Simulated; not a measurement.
# Sn2Se3: a trial structure relaxed, part 3 of 4

Where does Sn2Se3 go from the start given, corundum type (R-3c, No. 167)?

DFT PBE, scalar-relativistic, plane waves, PAW. Earlier steps stand in the parts before.

## 4. Full relaxation

input.yaml

```yaml
crystal:
  lattice:
    - [3.5580303244, 2.0542297656, 6.5484971033]
    - [-3.5580303244, 2.0542297656, 6.5484971033]
    - [0.0, -4.1084595312, 6.5484971033]
  atoms:
    - { symbol: Sn, position: [0.3464654035, 0.3464654035, 0.3464654035] }
    - { symbol: Sn, position: [0.1535345965, 0.1535345965, 0.1535345965] }
    - { symbol: Sn, position: [0.6535345965, 0.6535345965, 0.6535345965] }
    - { symbol: Sn, position: [0.8464654035, 0.8464654035, 0.8464654035] }
    - { symbol: Se, position: [0.5605759396, 0.9394240604, 0.25] }
    - { symbol: Se, position: [0.25, 0.5605759396, 0.9394240604] }
    - { symbol: Se, position: [0.9394240604, 0.25, 0.5605759396] }
    - { symbol: Se, position: [0.4394240604, 0.0605759396, 0.75] }
    - { symbol: Se, position: [0.75, 0.4394240604, 0.0605759396] }
    - { symbol: Se, position: [0.0605759396, 0.75, 0.4394240604] }
basis:
  ecutwfc: 420
kpoints:
  mp_grid: { grid: [6, 6, 6] }
hamiltonian:
  xc: pbe
scf:
  occupations: { method: gaussian, width: 0.1 }
output:
  forces: true
  stress: true
  eigenvalues: true
  write_density: true
  write_potential: true
  elf: true
  volumetric_format: npy
relax:
  adjacent_minimum: "off"
  f_tol: 0.01
  max_steps: 80
  cell: { stress_tol: 0.05 }
```

Run with:

```
> dft run input.yaml --threads 1 --pin off --max-ram 2560MiB --backend cpu --events-out ev --progress --plain --runs-dir out
```

What it wrote:

```text
Warning: RAYON_NUM_THREADS=1 ignored (pool sized by the plan → 1); use --threads N
Engine: dft, x86_64-unknown-linux-gnu
Pseudopotentials: kind: paw
Pseudopotential: Sn, paw, valence charge 14, recommended cutoff 420 eV (normal), Sn.paw
Pseudopotential: Se, paw, valence charge 16, recommended cutoff 420 eV (normal), Se.paw
Functional definition: PBE
  parameter kappa = 0.804
  parameter beta = 0.06672455060314922
  exchange = pbe_x(kappa = kappa, mu = beta*pi^2/3)
  correlation = pbe_c(beta = beta)
Crystal: 10 atoms, lattice volume = 287.178 Å³
Basis set: ecut = 420 eV, 5553 PW (Γ), exchange–correlation on 108×108×108 points (8 copies of the dense FFT grid, shifted against one another)
Bands: 92, of which v1, the nominal top of the filled ones, is band 76 counted from 1 (75 counted from 0)
Symmetry: 12 space group operations
Space group: R-3c (ITA 167), of the structure as read, at distance tolerance 6.6e-5 Å
k-points: 32 of 216
Non-local potential: Sn, projectors of the file, l = 0: 2, l = 1: 2, l = 2: 2, l = 3: 2
Non-local potential: Se, projectors of the file, l = 0: 2, l = 1: 2, l = 2: 3, l = 3: 1
PAW form: soft (Blöchl's): semilocal exchange-correlation on the pseudo side does not see the compensation charge
PAW one-centre angular grid: Sn, 590 points (default); XC on 64 Gauss nodes
PAW one-centre angular grid: Se, 590 points (default); XC on 64 Gauss nodes
Initial density: superposition of atomic densities (neutral atoms: chi_scale 0, normalization atom), corrected by the library's trained network
Initial wavefunctions: pseudopotential atomic-orbital guess
Functional: x = pbe(κ = 0.804, μ = 0.2195149727645171), c = pbe(β = 0.06672455060314922)
SCF iter   1: F=—  HF=-56914.183761 eV  |F-HF|=—  |Δ(HF+E_count)|=         —  Δρ=2.30e-3  dr2=1.50e-2  ethr=1.77e-3  ⟨swp⟩=5.8  Hψ=10744  notcnv=0  defer=89
preconditioner: auto → LDOS  [metal: Δε(μ)=0.005 eV  Ē_g=16.200 eV  σ=0.100 eV  W_gap=0.03  n_scr=64 (ndim 8)  ℏωp=21.0 eV  f_vac=0.100  D(μ)=7.65/eV (n_scr^D=58)  β→1.0]
SCF iter   2: F=—  HF=-56914.180532 eV  |F-HF|=—  |Δ(HF+E_count)|=   3.23e-3  Δρ=1.10e-3  dr2=2.57e-3  ethr=9.86e-6  ⟨swp⟩=2.0  Hψ=4874  notcnv=0  defer=105
SCF iter   3: F=—  HF=-56914.179851 eV  |F-HF|=—  |Δ(HF+E_count)|=   6.81e-4  Δρ=1.70e-4  dr2=1.06e-4  ethr=1.69e-6  ⟨swp⟩=2.0  Hψ=5062  notcnv=0  defer=105
SCF iter   4: F=—  HF=-56914.179862 eV  |F-HF|=—  |Δ(HF+E_count)|=   1.07e-5  Δρ=5.92e-5  dr2=1.23e-5  ethr=6.98e-8  ⟨swp⟩=2.1  Hψ=5038  notcnv=0  defer=105
SCF iter   5: F=—  HF=-56914.179819 eV  |F-HF|=—  |Δ(HF+E_count)|=   4.26e-5  Δρ=2.24e-5  dr2=2.31e-6  ethr=8.09e-9  ⟨swp⟩=2.3  Hψ=5026  notcnv=0  defer=105
SCF iter   6: F=—  HF=-56914.179819 eV  |F-HF|=—  |Δ(HF+E_count)|=   3.50e-7  Δρ=6.19e-6  dr2=1.35e-7  ethr=1.52e-9  ⟨swp⟩=2.0  Hψ=4145  notcnv=0  defer=105
SCF iter   7: F=-56914.179819 eV  HF=-56914.179819 eV  |F-HF|=2.56e-9  |Δ(HF+E_count)|=   1.70e-8  Δρ=1.43e-6  dr2=5.87e-9  ethr=6.58e-11  ⟨swp⟩=14.6  Hψ=21483  notcnv=0
SCF 1 converged in 7 iterations: F = -56914.179819 eV  dr2 = 5.87e-9
relax step   1: F+E_penalty+E_count = -56914.17981898 eV  Δ(F+E_penalty+E_count) = +0.000e0 eV  max|allowed force component| = 3.610e-2 eV/Å  Δτ_max = 0.0000 Å  P = +0.235 GPa  Ω = 287.178 Å³  (7 SCF iters, dr2 threshold 1.00e-7 eV, accepted)
Crystal: 10 atoms, lattice volume = 289.229 Å³
Basis set: ecut = 420 eV, 5619 PW (Γ), exchange–correlation on 108×108×108 points (8 copies of the dense FFT grid, shifted against one another)
Initial density: handed on by an earlier stage of this run
Initial wavefunctions: those handed on with the density
iter 1 solved again at ethr=2.31e-6 eV; its pass at ethr=3.10e-3 eV (dr2=3.50e-3 eV) is discarded
SCF iter   1: F=—  HF=-56914.181528 eV  |F-HF|=—  |Δ(HF+E_count)|=         —  Δρ=1.09e-3  dr2=3.30e-3  ethr=2.31e-6  ⟨swp⟩=2.2  Hψ=12111  notcnv=0
preconditioner: auto → LDOS  [metal: Δε(μ)=0.012 eV  Ē_g=16.166 eV  σ=0.100 eV  W_gap=0.07  n_scr=64 (ndim 8)  ℏωp=20.9 eV  f_vac=0.103  D(μ)=7.63/eV (n_scr^D=58)  β→1.0]
SCF iter   2: F=—  HF=-56914.181904 eV  |F-HF|=—  |Δ(HF+E_count)|=   3.76e-4  Δρ=9.30e-4  dr2=4.53e-3  ethr=2.17e-6  ⟨swp⟩=2.0  Hψ=5402  notcnv=0
SCF iter   3: F=—  HF=-56914.180420 eV  |F-HF|=—  |Δ(HF+E_count)|=   1.48e-3  Δρ=8.53e-5  dr2=2.76e-5  ethr=2.17e-6  ⟨swp⟩=2.0  Hψ=4427  notcnv=0
SCF iter   4: F=—  HF=-56914.180385 eV  |F-HF|=—  |Δ(HF+E_count)|=   3.59e-5  Δρ=2.48e-5  dr2=2.19e-6  ethr=1.82e-8  ⟨swp⟩=2.0  Hψ=3651  notcnv=0
SCF iter   5: F=—  HF=-56914.180384 eV  |F-HF|=—  |Δ(HF+E_count)|=   5.35e-8  Δρ=7.71e-6  dr2=2.19e-7  ethr=1.44e-9  ⟨swp⟩=2.0  Hψ=5386  notcnv=0
SCF iter   6: F=-56914.180384 eV  HF=-56914.180384 eV  |F-HF|=8.89e-9  |Δ(HF+E_count)|=   1.20e-7  Δρ=2.33e-6  dr2=1.13e-8  ethr=1.14e-10  ⟨swp⟩=10.6  Hψ=25682  notcnv=0
SCF 2 converged in 6 iterations: F = -56914.180384 eV  dr2 = 1.13e-8
relax step   2: F+E_penalty+E_count = -56914.18038436 eV  Δ(F+E_penalty+E_count) = -5.654e-4 eV  max|allowed force component| = 4.296e-2 eV/Å  Δτ_max = 0.0190 Å  P = -0.174 GPa  Ω = 289.229 Å³  energy of the carried Pulay correction = -3.162e-4 eV  (6 SCF iters, dr2 threshold 1.73e-7 eV, accepted)
Crystal: 10 atoms, lattice volume = 288.568 Å³
Basis set: ecut = 420 eV, 5595 PW (Γ), exchange–correlation on 108×108×108 points (8 copies of the dense FFT grid, shifted against one another)
iter 1 solved again at ethr=3.66e-7 eV; its pass at ethr=3.10e-3 eV (dr2=5.56e-4 eV) is discarded
SCF iter   1: F=—  HF=-56914.182081 eV  |F-HF|=—  |Δ(HF+E_count)|=         —  Δρ=4.50e-4  dr2=5.31e-4  ethr=3.66e-7  ⟨swp⟩=2.1  Hψ=11682  notcnv=0
preconditioner: auto → LDOS  [metal: Δε(μ)=0.012 eV  Ē_g=16.180 eV  σ=0.100 eV  W_gap=0.07  n_scr=64 (ndim 8)  ℏωp=21.0 eV  f_vac=0.102  D(μ)=7.74/eV (n_scr^D=58)  β→1.0]
SCF iter   2: F=—  HF=-56914.182099 eV  |F-HF|=—  |Δ(HF+E_count)|=   1.86e-5  Δρ=3.37e-4  dr2=6.02e-4  ethr=3.49e-7  ⟨swp⟩=2.0  Hψ=5403  notcnv=0
SCF iter   3: F=—  HF=-56914.181906 eV  |F-HF|=—  |Δ(HF+E_count)|=   1.93e-4  Δρ=4.52e-5  dr2=7.39e-6  ethr=3.49e-7  ⟨swp⟩=2.0  Hψ=4427  notcnv=0
SCF iter   4: F=—  HF=-56914.181848 eV  |F-HF|=—  |Δ(HF+E_count)|=   5.75e-5  Δρ=1.49e-5  dr2=8.40e-7  ethr=4.86e-9  ⟨swp⟩=2.0  Hψ=4437  notcnv=0
SCF iter   5: F=-56914.181848 eV  HF=-56914.181848 eV  |F-HF|=8.93e-8  |Δ(HF+E_count)|=   6.29e-8  Δρ=5.18e-6  dr2=1.03e-7  ethr=7.59e-11  ⟨swp⟩=11.2  Hψ=21265  notcnv=0
SCF 3 converged in 5 iterations: F = -56914.181848 eV  dr2 = 1.03e-7
relax step   3: F+E_penalty+E_count = -56914.18184812 eV  Δ(F+E_penalty+E_count) = -1.464e-3 eV  max|allowed force component| = 1.707e-2 eV/Å  Δτ_max = 0.0080 Å  P = -0.022 GPa  Ω = 288.568 Å³  energy of the carried Pulay correction = -2.145e-4 eV  (5 SCF iters, dr2 threshold 1.15e-7 eV, accepted)
[... 9 lines left out ...]
relax step   4: F+E_penalty+E_count = -56914.18201068 eV  Δ(F+E_penalty+E_count) = -1.626e-4 eV  max|allowed force component| = 1.018e-2 eV/Å  Δτ_max = 0.0018 Å  P = -0.001 GPa  Ω = 288.505 Å³  energy of the carried Pulay correction = -2.048e-4 eV  (5 SCF iters, dr2 threshold 1.82e-8 eV, accepted)
[... 10 lines left out ...]
relax step   5: F+E_penalty+E_count = -56914.18208307 eV  Δ(F+E_penalty+E_count) = -7.238e-5 eV  max|allowed force component| = 3.349e-4 eV/Å  Δτ_max = 0.0036 Å  P = -0.000 GPa  Ω = 288.545 Å³  energy of the carried Pulay correction = -2.110e-4 eV  (6 SCF iters, dr2 threshold 6.48e-9 eV, accepted)
Initial wavefunctions: pseudopotential atomic-orbital guess (no wavefunctions were taken with the density)
iter 1 solved again at ethr=1.90e-7 eV; its pass at ethr=3.10e-3 eV (dr2=2.88e-4 eV) is discarded
SCF iter   1: F=—  HF=-56914.175882 eV  |F-HF|=—  |Δ(HF+E_count)|=         —  Δρ=2.67e-4  dr2=5.17e-6  ethr=1.90e-7  ⟨swp⟩=3.1  Hψ=18839  notcnv=0
preconditioner: auto → LDOS  [metal: Δε(μ)=0.012 eV  Ē_g=16.180 eV  σ=0.100 eV  W_gap=0.07  n_scr=64 (ndim 8)  ℏωp=21.0 eV  f_vac=0.103  D(μ)=7.75/eV (n_scr^D=58)  β→1.0]
SCF iter   2: F=—  HF=-56914.182287 eV  |F-HF|=—  |Δ(HF+E_count)|=   6.41e-3  Δρ=9.03e-6  dr2=6.47e-7  ethr=3.40e-9  ⟨swp⟩=3.0  Hψ=4073  notcnv=0
SCF iter   3: F=—  HF=-56914.182288 eV  |F-HF|=—  |Δ(HF+E_count)|=   3.52e-7  Δρ=4.89e-6  dr2=9.93e-8  ethr=4.26e-10  ⟨swp⟩=2.0  Hψ=3798  notcnv=0
SCF iter   4: F=—  HF=-56914.182288 eV  |F-HF|=—  |Δ(HF+E_count)|=   2.64e-7  Δρ=3.01e-6  dr2=6.30e-8  ethr=6.53e-11  ⟨swp⟩=2.0  Hψ=5397  notcnv=0
SCF iter   5: F=—  HF=-56914.182288 eV  |F-HF|=—  |Δ(HF+E_count)|=   2.08e-9  Δρ=8.11e-7  dr2=3.56e-9  ethr=4.15e-11  ⟨swp⟩=2.0  Hψ=4426  notcnv=0
SCF iter   6: F=—  HF=-56914.182288 eV  |F-HF|=—  |Δ(HF+E_count)|=  7.86e-10  Δρ=1.70e-7  dr2=1.22e-10  ethr=2.34e-12  ⟨swp⟩=2.0  Hψ=4427  notcnv=0
SCF iter   7: F=-56914.182288 eV  HF=-56914.182288 eV  |F-HF|=2.91e-11  |Δ(HF+E_count)|=  4.37e-11  Δρ=4.04e-8  dr2=4.06e-12  ethr=1.00e-12  ⟨swp⟩=6.5  Hψ=12823  notcnv=0
SCF 6 converged in 7 iterations: F = -56914.182288 eV  dr2 = 4.06e-12
relax step   6: F+E_penalty+E_count = -56914.18228795 eV  Δ(F+E_penalty+E_count) = -2.049e-4 eV  max|allowed force component| = 3.367e-4 eV/Å  Δτ_max = 0.0000 Å  P = -0.000 GPa  Ω = 288.545 Å³  stress off target by 9.17e-4 GPa  SCF on the basis re-selected at this cell (its energy is not comparable with the rows above)  (7 SCF iters)
basis re-selected at this cell: Δ(F+E_penalty+E_count) = -2.049e-4 eV, ΔP = -0.000 GPa vs the last step (what re-selecting the basis moved, of the pressure what is left beyond the Pulay correction that the steps carried, after the strain that the cell walked since its last selection, with what the two solves' SCF thresholds leave and, on support functions, any second-order correction that the steps lacked; it is no measure of the basis error at this ecutwfc). This SCF's stress stands 9.17e-4 GPa from its target on what of the cell is left free (relax.cell.stress_tol is 5.00e-2 GPa) and its largest allowed force component is 3.37e-4 eV/Å (relax.f_tol is 1.00e-2 eV/Å): within both
SCF converged after 7 iterations
Free energy (F): -56914.182288 eV
Harris-Foulkes:  -56914.182288 eV  (|F-HF|=2.91e-11)
Internal energy: -56914.143532 eV  (E = F + TS)
E sigma→0 (E₀):  -56914.162910 eV
Entropy (-TS):   -0.038756 eV (-3.876 meV/atom)
Fermi energy:    7.520350 eV
--- Per-component energies (eV) ---
  E_band       = -2847.343246
  E_kinetic    = 1449.975610
  E_local      = -19643.993992  (includes V_loc(G=0)·N_el)
  E_nonlocal   = -3702.511145
  E_hartree    = 10062.172924
  E_xc         = -2152.612612
  E_vxc        = -968.864074  (∫ρ·V_xc dr)
  E_paw        = -28012.465573  (= ΣΔE_a)
  E_vpaw       = -106.292096  (= ΣTr[D̂ρ^β])
  E_aug_tail   = -0.003506  (compensation charges beyond the density's cutoff)
  E_ewald      = -14914.705237
  E_smearing   = -0.038756  (= −TS)
  E_closure    = 0.000000  (closes the sum)
  Σ components = -56914.182288   (vs F -56914.182288, Δ=0.00e0)
--- Forces (eV/Å), atoms counted from 1 ---
  atom   1  Sn     0.00000000     0.00000000    -0.00033673
  atom   2  Sn     0.00000000    -0.00000000     0.00033673
  atom   3  Sn    -0.00000000    -0.00000000     0.00033673
  atom   4  Sn    -0.00000000     0.00000000    -0.00033673
  atom   5  Se     0.00008320    -0.00000000    -0.00000000
  atom   6  Se    -0.00004160     0.00007205    -0.00000000
  atom   7  Se    -0.00004160    -0.00007205     0.00000000
  atom   8  Se    -0.00008320     0.00000000     0.00000000
  atom   9  Se     0.00004160    -0.00007205     0.00000000
  atom  10  Se     0.00004160     0.00007205    -0.00000000
  max |Σ_I F_I| component: 5.77e-18 eV/Å
--- Stress (GPa, compression-positive) ---
       -0.000222      -0.000000      -0.000000
       -0.000000      -0.000222       0.000000
       -0.000000       0.000000      -0.000917
  P = ⅓ Tr σ = -0.0005 GPa (-0.005 kbar)
--- Band table (eV; the first three rows and the last of 32) ---
  k-point 0: bands = ["-39.9372", "-39.9371", "-39.9371", "-39.9370", "-39.9369", "-39.9369", "-39.9361", "-39.9361", "-39.9360", "-39.9360", "-39.9360", "-39.9359", "-39.8601", "-39.8601", "-39.8600", "-39.8600", "-39.8600", "-39.8600", "-39.8349", "-39.8349", "-39.8349", "-39.8349", "-39.8349", "-39.8348", "-39.8169", "-39.8169", "-39.8169", "-39.8169", "-39.8168", "-39.8168", "-14.0801", "-14.0801", "-14.0657", "-14.0657", "-14.0616", "-14.0616", "-14.0610", "-14.0596", "-14.0596", "-14.0557", "-14.0418", "-14.0418", "-14.0382", "-14.0382", "-14.0378", "-14.0378", "-14.0356", "-14.0346", "-14.0346", "-14.0277", "-6.2073", "-5.0794", "-4.9356", "-4.9356", "-4.6961", "-4.6961", "-0.6740", "-0.3912", "0.7517", "2.6044", "2.6270", "2.6270", "3.7804", "3.8791", "3.8791", "4.3620", "5.3967", "5.3967", "5.4916", "5.8855", "5.8855", "6.2649", "6.2649", "6.4208", "6.4208", "7.6172", "7.8217", "9.3265", "9.4276", "9.4276", "10.0351", "10.0609", "10.0609", "11.5329", "12.1802", "12.1802", "12.2939", "12.6584", "12.7974", "14.0013", "14.1339", "14.1339"]
  k-point 1: bands = ["-39.9372", "-39.9371", "-39.9371", "-39.9370", "-39.9369", "-39.9369", "-39.9361", "-39.9361", "-39.9360", "-39.9360", "-39.9360", "-39.9360", "-39.8601", "-39.8601", "-39.8601", "-39.8600", "-39.8600", "-39.8600", "-39.8349", "-39.8349", "-39.8349", "-39.8349", "-39.8348", "-39.8348", "-39.8169", "-39.8169", "-39.8169", "-39.8169", "-39.8168", "-39.8168", "-14.0803", "-14.0796", "-14.0678", "-14.0678", "-14.0614", "-14.0613", "-14.0602", "-14.0590", "-14.0579", "-14.0557", "-14.0422", "-14.0421", "-14.0400", "-14.0399", "-14.0371", "-14.0359", "-14.0346", "-14.0343", "-14.0338", "-14.0279", "-6.1379", "-5.0950", "-4.9889", "-4.9467", "-4.7436", "-4.7085", "-0.5549", "-0.2847", "0.6057", "2.3076", "2.8283", "2.9635", "3.4840", "3.8638", "4.1795", "4.5835", "5.1331", "5.3257", "5.4733", "5.6653", "5.9382", "5.9470", "6.3362", "6.4152", "6.6193", "7.5988", "7.9923", "8.7408", "9.3666", "9.4201", "10.3233", "10.3311", "10.5040", "11.4770", "11.7693", "12.0492", "12.1419", "12.4766", "12.9564", "13.6048", "13.9702", "14.0772"]
  k-point 2: bands = ["-39.9372", "-39.9371", "-39.9371", "-39.9370", "-39.9369", "-39.9369", "-39.9361", "-39.9361", "-39.9361", "-39.9360", "-39.9360", "-39.9360", "-39.8601", "-39.8601", "-39.8601", "-39.8601", "-39.8600", "-39.8600", "-39.8349", "-39.8349", "-39.8349", "-39.8349", "-39.8348", "-39.8348", "-39.8169", "-39.8169", "-39.8169", "-39.8168", "-39.8168", "-39.8168", "-14.0797", "-14.0781", "-14.0722", "-14.0717", "-14.0611", "-14.0606", "-14.0580", "-14.0579", "-14.0563", "-14.0555", "-14.0427", "-14.0427", "-14.0416", "-14.0416", "-14.0363", "-14.0350", "-14.0342", "-14.0337", "-14.0314", "-14.0285", "-5.9392", "-5.3198", "-4.9562", "-4.9527", "-4.8344", "-4.7564", "-0.2409", "0.0329", "0.3311", "1.5389", "3.3315", "3.3737", "3.7417", "4.0234", "4.4906", "4.5502", "4.7939", "5.1846", "5.3862", "5.3900", "5.5949", "5.8141", "6.2733", "6.4616", "7.0190", "7.4694", "7.5249", "8.0640", "9.8788", "9.9910", "10.6265", "10.6829", "10.9006", "11.0027", "11.5552", "11.6461", "12.0216", "12.0906", "12.7428", "13.2776", "13.6373", "13.8264"]
  k-point 31: bands = ["-39.9371", "-39.9371", "-39.9370", "-39.9370", "-39.9370", "-39.9370", "-39.9361", "-39.9361", "-39.9361", "-39.9361", "-39.9360", "-39.9360", "-39.8601", "-39.8601", "-39.8600", "-39.8600", "-39.8600", "-39.8600", "-39.8349", "-39.8349", "-39.8349", "-39.8349", "-39.8348", "-39.8348", "-39.8169", "-39.8169", "-39.8168", "-39.8168", "-39.8168", "-39.8168", "-14.0758", "-14.0758", "-14.0758", "-14.0758", "-14.0593", "-14.0593", "-14.0580", "-14.0580", "-14.0580", "-14.0580", "-14.0405", "-14.0405", "-14.0405", "-14.0405", "-14.0354", "-14.0354", "-14.0354", "-14.0354", "-14.0307", "-14.0307", "-5.7339", "-5.7339", "-4.8235", "-4.8235", "-4.8235", "-4.8235", "-0.1074", "-0.1074", "1.1112", "1.1112", "3.4654", "3.4654", "3.4654", "3.4654", "4.1943", "4.1943", "5.0904", "5.0904", "5.0904", "5.0904", "6.3283", "6.3283", "6.3283", "6.3283", "6.7606", "6.7606", "7.9555", "7.9555", "10.6604", "10.6604", "10.7071", "10.7071", "10.7071", "10.7071", "12.1680", "12.1680", "12.1680", "12.1680", "12.6165", "12.6165", "14.5479", "14.5479"]
--- Relaxed structure (5 steps of the walk, 5 accepted, 1 SCFs on fresh bases) ---
  F+E_penalty+E_count = -56914.18228795 eV   max|allowed force component| = 3.367e-4 eV/Å   (the final SCF, on the basis selected at the relaxed cell)
  cell:  # Å, volume = 288.5450 Å³
    - [3.5641216007766863, 2.05774656563298, 6.557192475380881]
    - [-3.5641216007766863, 2.05774656563298, 6.557192475380881]
    - [-9.133298232115873e-34, -4.11549313126596, 6.557192475380881]
  atoms:
    - { symbol: Sn, position: [0.345503140224017, 0.345503140224017, 0.345503140224017] }
    - { symbol: Sn, position: [0.1544968597759831, 0.1544968597759831, 0.1544968597759831] }
    - { symbol: Sn, position: [0.6544968597759833, 0.6544968597759833, 0.6544968597759833] }
    - { symbol: Sn, position: [0.8455031402240171, 0.8455031402240171, 0.8455031402240171] }
    - { symbol: Se, position: [0.561305416319053, 0.9386945836809472, 0.25000000000000006] }
    - { symbol: Se, position: [0.25, 0.561305416319053, 0.9386945836809473] }
    - { symbol: Se, position: [0.9386945836809472, 0.25, 0.561305416319053] }
    - { symbol: Se, position: [0.43869458368094705, 0.0613054163190529, 0.75] }
    - { symbol: Se, position: [0.75, 0.43869458368094705, 0.06130541631905284] }
    - { symbol: Se, position: [0.06130541631905284, 0.75, 0.43869458368094705] }
```

Run time: 4.6 min. Hardware: 1 thread of Intel Xeon Platinum 8375C at 2.90GHz (Ice Lake), shared host; peak memory 0.96 GiB.

Relaxation path:

| step | energy from step 1 (eV/cell) | largest force component (eV/Å) | pressure (GPa) | volume (Å³) |
| --- | --- | --- | --- | --- |
| 1 | 0.0000 | 0.0361 | 0.24 | 287.18 |
| 2 | -0.0006 | 0.0430 | -0.17 | 289.23 |
| 3 | -0.0020 | 0.0171 | -0.02 | 288.57 |
| 4 | -0.0022 | 0.0102 | 0.00 | 288.50 |
| 5 | -0.0023 | 0.0003 | 0.00 | 288.55 |
| 6 | -0.0025 | 0.0003 | 0.00 | 288.55 |

Step 1 is the start. Step 6 repeats the geometry before it on a plane-wave basis chosen anew for that cell, so its energy need not be comparable with the rows above.

Lengths and angles in the start's conventional setting:

|  | before | after | change |
| --- | --- | --- | --- |
| a (Å) | 7.116 | 7.128 | +0.2 % |
| b (Å) | 7.116 | 7.128 | +0.2 % |
| c (Å) | 19.645 | 19.672 | +0.1 % |
| volume (Å³/atom) | 28.72 | 28.85 | +0.5 % |
| shortest distance (Å) | 2.818 | 2.829 | +0.4 % |
| space group (0.01 Å) | R-3c | R-3c | same |

Forces and stress were held to the start's 12 operations: a distortion of lower symmetry was not tested.

The maps below are laid out on this run's own conventional cell (a, b, c = 7.128, 7.128, 19.672 Å).

Density in a lattice plane of the grid's cell (edges 7.13 and 19.67 Å, at 0.000 of the third edge), which holds Sn and Se.

Ten even steps from ' ' (0.01 e/Å³) to '@' (15.98 e/Å³):
```
                
      **        
@@              
                
          ++++  
                
@@              
      **        
                
                
                
          **    
@@              
                
    ++++        
                
@@              
          **    
                
                
```
Columns run along the first of these edges and rows up along the second, over one cell in 8 and 20 even steps from the bottom left corner. Atoms in the plane (fractional): Sn at (0.00, 0.35), Sn at (1.00, 0.15), Sn at (0.00, 0.65), Sn at (0.00, 0.85), Se at (0.31, 0.25), Se at (0.69, 0.75).

ELF in the same plane.

Ten even steps from ' ' (0.00) to '@' (0.82):
```
  ==@@@@**      
--==@@**@@    --
  --==%%::  ..--
----    ::@@@@==
        ##**++**
----    ::@@@@==
  --==%%::  ..--
--==@@**@@    --
  ==@@@@**      
    ::::  ::::  
        **@@@@==
----    @@**@@==
  --..  ::%%==--
--==@@@@::    --
  **++**##      
--==@@@@::    --
  --..  ::%%==--
----    @@**@@==
        **@@@@==
    ::::  ::::  
```
Columns run along the first of these edges and rows up along the second, over one cell in 8 and 20 even steps from the bottom left corner. Atoms in the plane (fractional): Sn at (0.00, 0.35), Sn at (1.00, 0.15), Sn at (0.00, 0.65), Sn at (0.00, 0.85), Se at (0.31, 0.25), Se at (0.69, 0.75).

Both are smooth fields of the valence electrons: close to the nuclei they are not physical.

Maxima of ELF outside the ion cores: 0.84 beside Se, off the lines to its neighbours, 0.9 Å from Se.

(Continued in part 4 of 4.)
